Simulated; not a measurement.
# V2S5: the cost of one run

Method: DFT PBEsol, scalar-relativistic, plane waves, PAW.

2 further runs of the same task are left out: 2 set aside as unsound or not needed. Runs told in other sessions of the task aren't counted.

## (1) The system as given

Symmetry: C2/m, No. 12, monoclinic system. Conventional cell: a = 12.868 Å, b = 3.820 Å, c = 3.958 Å, α = 90.00°, β = 90.66°, γ = 90.00°. Nb (site symmetry m) is surrounded by 6 O at 1.78 to 2.19 Å. O (site symmetry m) has 2 Nb at 1.78 to 2.17 Å in its first shell of neighbours. O (site symmetry 2/m) has 2 Nb at 1.90 Å in its first shell of neighbours. Around O (site symmetry m) lie 3 Nb at 1.99 to 2.19 Å.

Coordinates:

```cif
data_structure
_symmetry_space_group_name_H-M 'C2/m'
_symmetry_Int_Tables_number 12
_cell_length_a 12.8682
_cell_length_b 3.8204
_cell_length_c 3.9583
_cell_angle_alpha 90.000
_cell_angle_beta 90.661
_cell_angle_gamma 90.000
_cell_volume 194.59
loop_
_atom_site_label
_atom_site_type_symbol
_atom_site_symmetry_multiplicity
_atom_site_Wyckoff_symbol
_atom_site_fract_x
_atom_site_fract_y
_atom_site_fract_z
_atom_site_occupancy
Nb1 Nb 4 i 0.35338 0.50000 0.93762 1
O1 O 4 i 0.35114 0.50000 0.48675 1
O2 O 2 a 0.00000 0.00000 0.00000 1
O3 O 4 i 0.18485 0.50000 0.00376 1
```

It goes back to an entry of the Materials Project, which need not be the stable form.

It is the result of an earlier relaxation at this level (volume 13.90 Å³/atom; gap on the mesh: 2.17 eV).

## (2) Swap Nb → V, O → S

The start of V2S5: fractional positions of relaxed Nb2O5, cell scaled by 1.163, a guess from tabulated radii. Atoms that may carry a moment start with parallel spins.

## (3) Quick check of gap, pressure and forces (V2S5)

The input, input.yaml:

```yaml
crystal:
  lattice:
    - [7.4825464123, -2.2214791411, 0.0118410947]
    - [7.4825464123, 2.2214791411, 0.0118410947]
    - [-0.0603636075, 0.0, 4.6029603157]
  atoms:
    - { symbol: V, position: [0.8533779805, 0.8533779805, 0.9376219976], spin: 2.0 }
    - { symbol: V, position: [0.1466220195, 0.1466220195, 0.0623780024], spin: 2.0 }
    - { symbol: S, position: [0.8511423768, 0.8511423768, 0.4867474222] }
    - { symbol: S, position: [0.1488576232, 0.1488576232, 0.5132525778] }
    - { symbol: S, position: [0.0, 0.0, 0.0] }
    - { symbol: S, position: [0.6848451588, 0.6848451588, 0.0037574677] }
    - { symbol: S, position: [0.3151548412, 0.3151548412, 0.9962425323] }
basis:
  ecutwfc: 420
kpoints:
  mp_grid: { grid: [4, 4, 4] }
hamiltonian:
  xc: pbesol
scf:
  occupations: { method: gaussian, width: 0.1 }
  lower_state_search: "off"
output:
  forces: true
  stress: true
  eigenvalues: true
  populations: true
magnetization:
  spin_polarized: true
```

On the command line:

```sh
dft run input.yaml --threads 2 --pin off --max-ram 5120MiB --backend cpu --events-out ev --progress --plain --runs-dir out
```

Q: Estimate wall time and peak memory on 2 threads of Oxide Virtual Turin-like (Zen 5), shared host.

About 12 s, with a peak of 0.62 GiB.
